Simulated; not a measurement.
# Cd2HgSe3: further runs on a relaxed guess, part 2 of 3

This session takes a relaxed cell of Cd2HgSe3 and sets out to compute bands, density of states and charges and see how the gap depends on the functional.

DFT PBE, scalar-relativistic, plane waves, PAW. Earlier steps stand in the parts before.

## (3) The same geometry with r2SCAN

input.yaml

```yaml
crystal:
  lattice:
    - [4.3987810048, 0.0, 0.0]
    - [-2.1993905024, 3.8094560958, 0.0]
    - [0.0, 0.0, 21.5388148]
  atoms:
    - { symbol: Cd, position: [0.6666666667, 0.3333333333, 0.499217] }
    - { symbol: Cd, position: [0.6666666667, 0.3333333333, 0.8336] }
    - { symbol: Cd, position: [0.3333333333, 0.6666666667, 0.3336] }
    - { symbol: Cd, position: [0.3333333333, 0.6666666667, 0.999217] }
    - { symbol: Hg, position: [0.6666666667, 0.3333333333, 0.167063] }
    - { symbol: Hg, position: [0.3333333333, 0.6666666667, 0.667063] }
    - { symbol: Se, position: [0.6666666667, 0.3333333333, 0.293021] }
    - { symbol: Se, position: [0.6666666667, 0.3333333333, 0.62434] }
    - { symbol: Se, position: [0.6666666667, 0.3333333333, 0.95862] }
    - { symbol: Se, position: [0.3333333333, 0.6666666667, 0.12434] }
    - { symbol: Se, position: [0.3333333333, 0.6666666667, 0.45862] }
    - { symbol: Se, position: [0.3333333333, 0.6666666667, 0.793021] }
basis:
  ecutwfc: 500
kpoints:
  mp_grid: { grid: [12, 12, 2] }
  band_path:
    path:
      - [[0.0, 0.0, 0.0], [0.5, 0.0, 0.0], [0.33333333, 0.33333333, 0.0], [0.0, 0.0, 0.0], [0.0, 0.0, 0.5], [0.5, 0.0, 0.5], [0.33333333, 0.33333333, 0.5], [0.0, 0.0, 0.5]]
      - [[0.5, 0.0, 0.5], [0.5, 0.0, 0.0]]
      - [[0.33333333, 0.33333333, 0.5], [0.33333333, 0.33333333, 0.0]]
    npoints: 10
hamiltonian:
  xc: r2scan
scf:
  occupations: { method: gaussian, width: 0.1 }
  n_extra_bands: 30
output:
  forces: true
  stress: true
  eigenvalues: true
  populations: true
  dos: { projected: true, de: 0.02, nscf_kmesh: { grid: [15, 15, 3] } }
  bader: false
  write_density: true
  write_potential: true
  elf: true
  volumetric_format: npy
```

Command:

```bash
> dft run input.yaml --threads 4 --pin off --max-ram 8192MiB --backend cpu --events-out ev --progress --plain --runs-dir out
```

Standard output:

```text
Warning: RAYON_NUM_THREADS=4 ignored (pool sized by the plan → 4); use --threads N
scf.n_extra_bands = 30 over 108 filled bands (N_el = 216.0): the run solves 138 bands
Engine: dft, aarch64-unknown-linux-gnu
Pseudopotentials: kind: paw
Pseudopotential: Cd, paw, valence charge 20, recommended cutoff 500 eV (meta_gga), Cd.paw
Pseudopotential: Hg, paw, valence charge 20, recommended cutoff 500 eV (meta_gga), Hg.paw
Pseudopotential: Se, paw, valence charge 16, recommended cutoff 500 eV (meta_gga), Se.paw
Functional definition: r2SCAN
  parameter k0 = 0.174
  parameter k1 = 0.065
  parameter a1 = 4.9479
  exchange = r2scan_x(k0 = k0, k1 = k1, a1 = a1)
  correlation = r2scan_c
Crystal: 12 atoms, lattice volume = 360.925 Å³
Basis set: ecut = 500 eV, 9055 PW (Γ), exchange–correlation on 144×144×640 points (64 copies of the dense FFT grid, shifted against one another)
Bands: 138, of which v1, the nominal top of the filled ones, is band 108 counted from 1 (107 counted from 0)
Symmetry: 12 space group operations
Space group: P63mc (ITA 186), of the structure as read, at distance tolerance 7.1e-5 Å
k-points: 38 of 288
Non-local potential: Cd, projectors of the file, l = 0: 3, l = 1: 2, l = 2: 2, l = 3: 1
Non-local potential: Hg, projectors of the file, l = 0: 3, l = 1: 2, l = 2: 2, l = 3: 1
Non-local potential: Se, projectors of the file, l = 0: 2, l = 1: 2, l = 2: 3, l = 3: 1
PAW form: soft (Blöchl's): semilocal exchange-correlation on the pseudo side does not see the compensation charge
PAW frozen core: Cd, regenerated for the run's functional (the file was generated under x = pbe(κ = 0.804, μ = 0.2195149727645171), c = pbe(β = 0.06672455060314922))
PAW frozen core: Hg, regenerated for the run's functional (the file was generated under x = pbe(κ = 0.804, μ = 0.2195149727645171), c = pbe(β = 0.06672455060314922))
PAW frozen core: Se, regenerated for the run's functional (the file was generated under x = pbe(κ = 0.804, μ = 0.2195149727645171), c = pbe(β = 0.06672455060314922))
PAW one-centre angular grid: Cd, 590 points (default); XC on 160 Gauss nodes
PAW one-centre angular grid: Hg, 590 points (default); XC on 160 Gauss nodes
PAW one-centre angular grid: Se, 590 points (default); XC on 160 Gauss nodes
Initial density: superposition of atomic densities (neutral atoms: chi_scale 0, normalization atom), corrected by the library's trained network
Initial wavefunctions: pseudopotential atomic-orbital guess
Functional: x = r2scan, c = r2scan; τ floored in thin density (d = 2e-4 eV/Å³)
SCF iter   1: F=—  HF=-93604.124571 eV  |F-HF|=—  |Δ(HF+E_count)|=         —  Δρ=5.59e-3  dr2=7.35e-2  dr2_τ=1.03e-1  ethr=1.77e-3  ⟨swp⟩=5.1  Hψ=17810  notcnv=0  defer=456
preconditioner: auto → Resta (q_TF=auto, 2.505 Å⁻¹)  ε∞=3.4  [insulator: Δε(μ)=0.304 eV  Ē_g=13.035 eV  σ=0.100 eV  W_gap=0.96  n_scr=94 (ndim 8)  ℏωp=20.3 eV  f_vac=0.218  D(μ)=0.01/eV (n_scr^D=0)  ε∞_Penn≈3.4]
SCF iter   2: F=—  HF=-93604.153371 eV  |F-HF|=—  |Δ(HF+E_count)|=   2.88e-2  Δρ=2.88e-3  dr2=1.45e-2  dr2_τ=3.44e-3  ethr=3.40e-5  ⟨swp⟩=3.0  Hψ=10362  notcnv=0  defer=903
SCF iter   3: F=—  HF=-93604.158676 eV  |F-HF|=—  |Δ(HF+E_count)|=   5.30e-3  Δρ=9.60e-4  dr2=2.41e-3  dr2_τ=1.75e-4  ethr=6.73e-6  ⟨swp⟩=2.1  Hψ=5046  notcnv=0  defer=903
SCF iter   4: F=—  HF=-93604.159738 eV  |F-HF|=—  |Δ(HF+E_count)|=   1.06e-3  Δρ=2.01e-4  dr2=1.52e-4  dr2_τ=2.75e-5  ethr=1.12e-6  ⟨swp⟩=2.0  Hψ=6393  notcnv=0  defer=903
SCF iter   5: F=—  HF=-93604.159808 eV  |F-HF|=—  |Δ(HF+E_count)|=   7.00e-5  Δρ=8.58e-5  dr2=3.04e-5  dr2_τ=8.62e-7  ethr=7.04e-8  ⟨swp⟩=2.0  Hψ=7545  notcnv=0  defer=903
SCF iter   6: F=—  HF=-93604.159744 eV  |F-HF|=—  |Δ(HF+E_count)|=   6.35e-5  Δρ=1.66e-5  dr2=1.21e-6  dr2_τ=5.07e-8  ethr=1.41e-8  ⟨swp⟩=2.0  Hψ=6394  notcnv=0  defer=903
SCF iter   7: F=—  HF=-93604.159745 eV  |F-HF|=—  |Δ(HF+E_count)|=   9.39e-7  Δρ=5.68e-6  dr2=1.28e-7  dr2_τ=3.23e-9  ethr=5.62e-10  ⟨swp⟩=2.0  Hψ=8217  notcnv=0  defer=903
SCF iter   8: F=-93604.159745 eV  HF=-93604.159745 eV  |F-HF|=2.61e-8  |Δ(HF+E_count)|=   9.21e-8  Δρ=2.20e-6  dr2=2.68e-8  dr2_τ=1.42e-9  ethr=4.63e-11  ⟨swp⟩=14.9  Hψ=39320  notcnv=0
SCF 1 converged in 8 iterations: F = -93604.159745 eV  dr2 = 2.68e-8
NSCF: frozen V_eff on 93 k-points
NSCF: frozen V_eff on 54 k-points
SCF converged after 8 iterations
Free energy (F): -93604.159745 eV
Harris-Foulkes:  -93604.159745 eV  (|F-HF|=2.61e-8)
Internal energy: -93604.159660 eV  (E = F + TS)
E sigma→0 (E₀):  -93604.159703 eV
Entropy (-TS):   -0.000085 eV (-0.007 meV/atom)
Fermi energy:    6.898501 eV
--- Per-component energies (eV) ---
  E_band       = -5696.922433
  E_kinetic    = 3933.457146
  E_local      = -38091.964647  (includes V_loc(G=0)·N_el)
  E_nonlocal   = -3281.495510
  E_hartree    = 17860.386505
  E_xc         = -1674.043136
  E_vxc        = -2190.363048  (∫ρ·V_xc dr)
  E_paw        = -47920.241497  (= ΣΔE_a)
  E_vpaw       = -1927.853405  (= ΣTr[D̂ρ^β])
  E_aug_tail   = -0.000493  (compensation charges beyond the density's cutoff)
  E_vtau       = 140.529283  (kinetic-family band-sum trace: ∫τ·v_τ [+ j·A + Jᵃ·Aᵃ] dr)
  E_ewald      = -24417.112469
  E_core_change = -13.145560  (= ΣΔE_core)
  E_smearing   = -0.000085  (= −TS)
  E_closure    = -0.000000  (closes the sum)
  Σ components = -93604.159745   (vs F -93604.159745, Δ=0.00e0)
--- Forces (eV/Å), atoms counted from 1 ---
  atom   1  Cd    -0.00000000     0.00000000     0.00097261
  atom   2  Cd     0.00000000     0.00000000    -0.01342740
  atom   3  Cd     0.00000000    -0.00000000    -0.01342740
  atom   4  Cd    -0.00000000    -0.00000000     0.00097261
  atom   5  Hg     0.00000000     0.00000000     0.00193146
  atom   6  Hg     0.00000000    -0.00000000     0.00193146
  atom   7  Se     0.00000000     0.00000000    -0.00672253
  atom   8  Se     0.00000000     0.00000000     0.01560276
  atom   9  Se     0.00000000     0.00000000     0.00163226
  atom  10  Se    -0.00000000    -0.00000000     0.01560276
  atom  11  Se     0.00000000    -0.00000000     0.00163226
  atom  12  Se     0.00000000    -0.00000000    -0.00672253
  max |Σ_I F_I| component: 2.17e-5 eV/Å
--- Stress (GPa, compression-positive) ---
       -1.534425       0.000000       0.000000
       -0.000000      -1.534425      -0.000000
        0.000000       0.000000      -1.570516
  P = ⅓ Tr σ = -1.5465 GPa (-15.465 kbar)
--- Band table (eV; the first three rows and the last of 38) ---
  k-point 0: bands = ["-109.5089", "-109.5089", "-97.8222", "-97.8222", "-97.8038", "-97.8038", "-57.9838", "-57.9838", "-57.9808", "-57.9808", "-57.9808", "-57.9808", "-57.9639", "-57.9639", "-57.9632", "-57.9632", "-57.9632", "-57.9632", "-57.3709", "-57.3709", "-57.3709", "-57.3709", "-57.3674", "-57.3674", "-40.9848", "-40.9848", "-40.9848", "-40.9848", "-40.9641", "-40.9641", "-40.9641", "-40.9641", "-40.9603", "-40.9603", "-40.8148", "-40.8148", "-40.8059", "-40.8059", "-40.8059", "-40.8059", "-40.7871", "-40.7871", "-40.7871", "-40.7871", "-40.7360", "-40.7360", "-40.7360", "-40.7360", "-40.7351", "-40.7351", "-40.7317", "-40.7317", "-40.7317", "-40.7317", "-6.2762", "-6.2346", "-6.1031", "-6.0035", "-5.9354", "-5.8781", "-1.4940", "-1.4940", "-1.4940", "-1.4940", "-1.4582", "-1.4582", "-1.4581", "-1.4581", "-1.4371", "-1.4144", "-1.2096", "-1.2096", "-1.2093", "-1.2093", "-1.1726", "-1.1726", "-1.1721", "-1.1721", "-1.1673", "-1.1433", "0.0939", "0.0939", "0.0940", "0.0940", "0.3289", "0.4204", "0.6394", "0.6394", "0.6394", "0.6394", "2.2493", "2.8794", "3.4213", "4.6365", "5.2032", "5.8749", "5.8749", "5.9725", "5.9725", "6.1396", "6.1396", "6.3180", "6.3180", "6.6097", "6.6493", "6.6493", "6.7319", "6.7319", "7.0281", "8.0912", "8.7810", "8.8113", "9.0236", "9.1959", "12.4965", "12.5635", "12.9136", "12.9136", "13.0351", "13.0351", "13.1361", "13.1361", "13.1472", "13.2235", "13.4213", "13.5798", "13.5798", "13.6754", "13.6754", "14.0627", "14.0627", "14.3566", "15.9165", "16.2044", "16.3913", "16.5105", "16.5105", "17.0902"]
  k-point 1: bands = ["-109.5089", "-109.5089", "-97.8222", "-97.8222", "-97.8038", "-97.8038", "-57.9838", "-57.9838", "-57.9808", "-57.9808", "-57.9808", "-57.9808", "-57.9639", "-57.9639", "-57.9632", "-57.9632", "-57.9632", "-57.9632", "-57.3709", "-57.3709", "-57.3709", "-57.3709", "-57.3674", "-57.3674", "-40.9848", "-40.9848", "-40.9848", "-40.9848", "-40.9641", "-40.9641", "-40.9641", "-40.9641", "-40.9603", "-40.9603", "-40.8148", "-40.8148", "-40.8059", "-40.8059", "-40.8059", "-40.8059", "-40.7871", "-40.7871", "-40.7871", "-40.7871", "-40.7360", "-40.7360", "-40.7360", "-40.7360", "-40.7351", "-40.7351", "-40.7317", "-40.7317", "-40.7317", "-40.7317", "-6.2588", "-6.2588", "-6.0576", "-6.0576", "-5.8990", "-5.8990", "-1.4940", "-1.4940", "-1.4940", "-1.4940", "-1.4582", "-1.4582", "-1.4582", "-1.4582", "-1.4263", "-1.4263", "-1.2095", "-1.2095", "-1.2095", "-1.2095", "-1.1723", "-1.1723", "-1.1723", "-1.1723", "-1.1547", "-1.1547", "0.0939", "0.0939", "0.0939", "0.0939", "0.3723", "0.3723", "0.6394", "0.6394", "0.6394", "0.6394", "2.4825", "2.4825", "3.9955", "3.9955", "5.8847", "5.8847", "5.9123", "5.9123", "5.9123", "5.9123", "6.2348", "6.2348", "6.2348", "6.2348", "6.6959", "6.6959", "6.6959", "6.6959", "7.6783", "7.6783", "8.7723", "8.7723", "9.1546", "9.1546", "12.6555", "12.6555", "12.8998", "12.8998", "12.9502", "12.9502", "12.9502", "12.9502", "13.3202", "13.3202", "13.3202", "13.3202", "13.9299", "13.9299", "13.9299", "13.9299", "14.0308", "14.0308", "16.0110", "16.0110", "16.7064", "16.7064", "16.7064", "16.7064"]
  k-point 2: bands = ["-109.5089", "-109.5089", "-97.8222", "-97.8222", "-97.8038", "-97.8038", "-57.9838", "-57.9838", "-57.9808", "-57.9808", "-57.9808", "-57.9808", "-57.9639", "-57.9639", "-57.9632", "-57.9632", "-57.9632", "-57.9632", "-57.3710", "-57.3710", "-57.3710", "-57.3709", "-57.3674", "-57.3674", "-40.9848", "-40.9848", "-40.9848", "-40.9848", "-40.9641", "-40.9641", "-40.9641", "-40.9641", "-40.9603", "-40.9603", "-40.8148", "-40.8148", "-40.8059", "-40.8059", "-40.8059", "-40.8059", "-40.7871", "-40.7871", "-40.7871", "-40.7871", "-40.7360", "-40.7360", "-40.7360", "-40.7360", "-40.7351", "-40.7351", "-40.7317", "-40.7317", "-40.7317", "-40.7317", "-6.2549", "-6.2145", "-6.0863", "-5.9898", "-5.9238", "-5.8685", "-1.4862", "-1.4861", "-1.4822", "-1.4819", "-1.4531", "-1.4514", "-1.4493", "-1.4491", "-1.4226", "-1.4021", "-1.2129", "-1.2124", "-1.2094", "-1.2092", "-1.1945", "-1.1870", "-1.1720", "-1.1715", "-1.1367", "-1.1208", "0.1046", "0.1048", "0.1091", "0.1092", "0.3408", "0.4275", "0.6348", "0.6357", "0.6398", "0.6398", "2.2864", "2.8849", "3.4284", "4.5501", "5.0642", "5.5749", "5.7066", "5.7934", "5.8367", "5.8983", "6.0581", "6.0656", "6.1711", "6.2615", "6.4041", "6.5729", "6.5821", "6.6756", "7.6879", "8.3877", "9.0579", "9.0863", "9.3117", "9.4877", "12.2689", "12.3719", "12.6048", "12.8029", "12.9579", "13.0193", "13.0853", "13.1596", "13.2059", "13.2568", "13.2931", "13.7272", "13.7807", "13.8199", "13.8752", "13.9414", "14.2175", "14.2610", "15.8923", "16.3651", "16.3908", "16.4731", "16.5102", "16.9738"]
  k-point 37: bands = ["-109.5089", "-109.5089", "-97.8223", "-97.8223", "-97.8039", "-97.8039", "-57.9838", "-57.9838", "-57.9809", "-57.9809", "-57.9809", "-57.9809", "-57.9639", "-57.9639", "-57.9633", "-57.9633", "-57.9633", "-57.9633", "-57.3711", "-57.3711", "-57.3711", "-57.3711", "-57.3674", "-57.3674", "-40.9849", "-40.9849", "-40.9849", "-40.9849", "-40.9641", "-40.9641", "-40.9641", "-40.9641", "-40.9602", "-40.9602", "-40.8148", "-40.8148", "-40.8059", "-40.8059", "-40.8059", "-40.8059", "-40.7871", "-40.7871", "-40.7871", "-40.7871", "-40.7360", "-40.7360", "-40.7360", "-40.7360", "-40.7351", "-40.7351", "-40.7317", "-40.7317", "-40.7317", "-40.7317", "-5.8548", "-5.8548", "-5.7926", "-5.7926", "-5.7715", "-5.7715", "-1.4080", "-1.4080", "-1.3568", "-1.3568", "-1.3282", "-1.3282", "-1.2916", "-1.2916", "-1.2260", "-1.2260", "-1.2198", "-1.2198", "-1.2122", "-1.2122", "-1.1874", "-1.1874", "-0.9391", "-0.9391", "-0.8215", "-0.8215", "0.2860", "0.2860", "0.5102", "0.5102", "0.5316", "0.5316", "0.6172", "0.6172", "0.9601", "0.9601", "2.0591", "2.0591", "2.8252", "2.8252", "2.9243", "2.9243", "3.8230", "3.8230", "4.3532", "4.3532", "4.9928", "4.9928", "5.0227", "5.0227", "5.0772", "5.0772", "5.5654", "5.5654", "10.0159", "10.0159", "11.0019", "11.0019", "11.3263", "11.3263", "11.4674", "11.4674", "12.7328", "12.7328", "13.0081", "13.0081", "13.4344", "13.4344", "13.6343", "13.6343", "13.7659", "13.7659", "15.2378", "15.2378", "15.3291", "15.3291", "15.7866", "15.7866", "15.8227", "15.8227", "16.0499", "16.0499", "16.9426", "16.9426"]
--- Löwdin populations: 12 sites ---
  site symbol       q [e]
     0     Cd     18.7427
     1     Cd     18.7426
     2     Cd     18.7426
     3     Cd     18.7427
     4     Hg     18.9278
     5     Hg     18.9278
     6     Se     17.0353
     7     Se     16.9311
     8     Se     17.0815
     9     Se     16.9311
    10     Se     17.0815
    11     Se     17.0353
  spilling = 0.004990 (of n_electrons = 216.000000)
```

Wall time 7.6 min (4 threads of Arm Neoverse V1, shared host); peak memory 4.6 GiB.

By site:

| atom | Löwdin electrons |
| --- | --- |
| Cd1 | 18.74 |
| Cd2 | 18.74 |
| Cd3 | 18.74 |
| Cd4 | 18.74 |
| Hg5 | 18.93 |
| Hg6 | 18.93 |
| Se7 | 17.04 |
| Se8 | 16.93 |
| Se9 | 17.08 |
| Se10 | 16.93 |
| Se11 | 17.08 |
| Se12 | 17.04 |

The Löwdin counts miss 1.08 of the 216 electrons, which the atomic orbitals do not span, so they are no charges.

From bands.tsv, the levels nearest the gap at the path's corners, in eV from the valence-band top:

```tsv
point	band 105	band 106	band 107	band 108	band 109	band 110	band 111	band 112
Γ	-0.08	-0.08	0.00	0.00	0.30	1.36	2.05	2.08
M	-1.20	-1.06	-1.00	-0.79	2.28	2.64	2.96	3.37
K	-1.40	-1.40	-1.29	-1.29	3.31	3.31	4.21	4.21
Γ	-0.08	-0.08	0.00	0.00	0.30	1.36	2.05	2.08
A	-0.04	-0.04	-0.04	-0.04	0.95	0.95	2.04	2.04
L	-1.19	-1.19	-0.86	-0.86	2.46	2.46	3.14	3.14
H	-1.65	-1.65	-1.17	-1.17	3.28	3.28	4.27	4.27
A	-0.04	-0.04	-0.04	-0.04	0.95	0.95	2.04	2.04
L	-1.19	-1.19	-0.86	-0.86	2.46	2.46	3.14	3.14
M	-1.20	-1.06	-1.00	-0.79	2.28	2.64	2.96	3.37
H	-1.65	-1.65	-1.17	-1.17	3.28	3.28	4.27	4.27
K	-1.40	-1.40	-1.29	-1.29	3.31	3.31	4.21	4.21
```

Highest filled and lowest empty level along the path:

```
distance (1/Å)  highest filled (eV)  lowest empty (eV)
          0.00                 0.00               0.30
          0.33                -0.29               1.91
          0.66                -0.72               2.32
          0.92                -0.89               2.39
          1.11                -1.10               2.94
          1.30                -1.29               3.31
          1.68                -0.86               2.75
          2.06                -0.12               1.25
          2.28                 0.00               0.36
          2.34                -0.01               0.65
          2.40                -0.04               0.95
          2.73                -0.34               2.04
          3.06                -0.79               2.47
          3.32                -0.96               2.56
          3.51                -1.19               3.06
          3.70                -1.17               3.28
          4.08                -0.84               2.84
          4.46                -0.16               1.53
          4.67                -0.85               2.43
          4.72                -0.81               2.33
          4.78                -0.79               2.28
          4.83                -1.17               3.29
          4.89                -1.23               3.30
          4.94                -1.29               3.31
```

States per cell in windows of 1 eV, from dos.tsv and pdos.tsv (zero at the valence-band top):

| from | to | total | Cd 5s | Cd 4d | Hg 5d | Se 4p |
| --- | --- | --- | --- | --- | --- | --- |
| -8 | -7 | 21.08 | 0.06 | 20.38 | 0.10 | 0.21 |
| -7 | -6 | 18.07 | 0.05 | 0.14 | 16.63 | 1.03 |
| -6 | -5 | 1.93 | 0.02 | 0.02 | 1.74 | 0.06 |
| -5 | -4 | 4.50 | 0.49 | 0.06 | 0.19 | 2.46 |
| -4 | -3 | 5.67 | 1.43 | 0.12 | 0.21 | 3.42 |
| -3 | -2 | 6.00 | 0.28 | 0.14 | 0.15 | 4.99 |
| -2 | -1 | 13.54 | 0.14 | 0.34 | 0.38 | 12.04 |
| -1 | 0 | 6.29 | 0.01 | 0.16 | 0.29 | 5.60 |
| 0 | 1 | 0.05 | 0.01 | 0.00 | 0.00 | 0.02 |
| 1 | 2 | 0.46 | 0.07 | 0.00 | 0.00 | 0.18 |
| 2 | 3 | 3.65 | 0.58 | 0.01 | 0.01 | 1.25 |
| 3 | 4 | 6.11 | 2.39 | 0.01 | 0.01 | 1.62 |
| 4 | 5 | 2.67 | 0.80 | 0.00 | 0.00 | 0.56 |
| 5 | 6 | 9.88 | 0.53 | 0.01 | 0.01 | 0.66 |

Below -8 eV lie 139 or so more states.

Density in a lattice plane of the grid's cell (edges 4.40 and 21.54 Å, at 0.333 of the third edge), which holds Cd and Hg and Se.

Values in e/Å³, 12 rows by 6 columns:
```
 0.06  0.02  0.06  0.35  0.77  0.35
 0.14  0.12  0.15  2.83 24.63  3.13
 0.06  0.09  0.06  0.03  0.02  0.03
 0.16  0.24  0.17  0.34  0.64  0.34
 0.06  0.02  0.06  0.36  0.81  0.37
 0.14  0.11  0.14  2.83 24.61  3.12
 0.06  0.10  0.06  0.03  0.03  0.03
 0.14  0.17  0.15  0.38  0.72  0.38
 0.06  0.02  0.06  0.33  0.71  0.33
 0.16  0.10  0.17  3.36 16.31  3.53
 0.06  0.10  0.06  0.04  0.03  0.04
 0.14  0.17  0.14  0.36  0.68  0.36
```
Columns run along the first of these edges and rows up along the second, over one cell in 6 and 12 even steps from the bottom left corner. Atoms in the plane (fractional): Cd at (0.67, 0.50), Cd at (0.67, 0.83), Hg at (0.67, 0.17), Se at (0.67, 0.29), Se at (0.67, 0.62), Se at (0.67, 0.96).

ELF in the same plane.

Ten even steps from ' ' (0.01) to '@' (0.89):
```
++  ++%%::%%
..  ..++++++
..--..==##==
++##++::==::
::==::      
..::....--..
::::--%%##%%
==  ==%%##%%
      ......
::++::==@@==
++##++..::..
..::..      
......**##**
++..++%%..%%
::  ::##%%##
..  ..--++--
::**--==**==
==**==..::..
  ..        
::..::%%%%%%
```
Columns run along the first of these edges and rows up along the second, over one cell in 6 and 20 even steps from the bottom left corner. Atoms in the plane (fractional): Cd at (0.67, 0.50), Cd at (0.67, 0.83), Hg at (0.67, 0.17), Se at (0.67, 0.29), Se at (0.67, 0.62), Se at (0.67, 0.96).

Both are smooth fields of the valence electrons: close to the nuclei they are not physical.

Outside the cores ELF peaks at 0.83 in the shell around Se, 0.9 Å from Se.

(Part 2 of 3 ends here.)
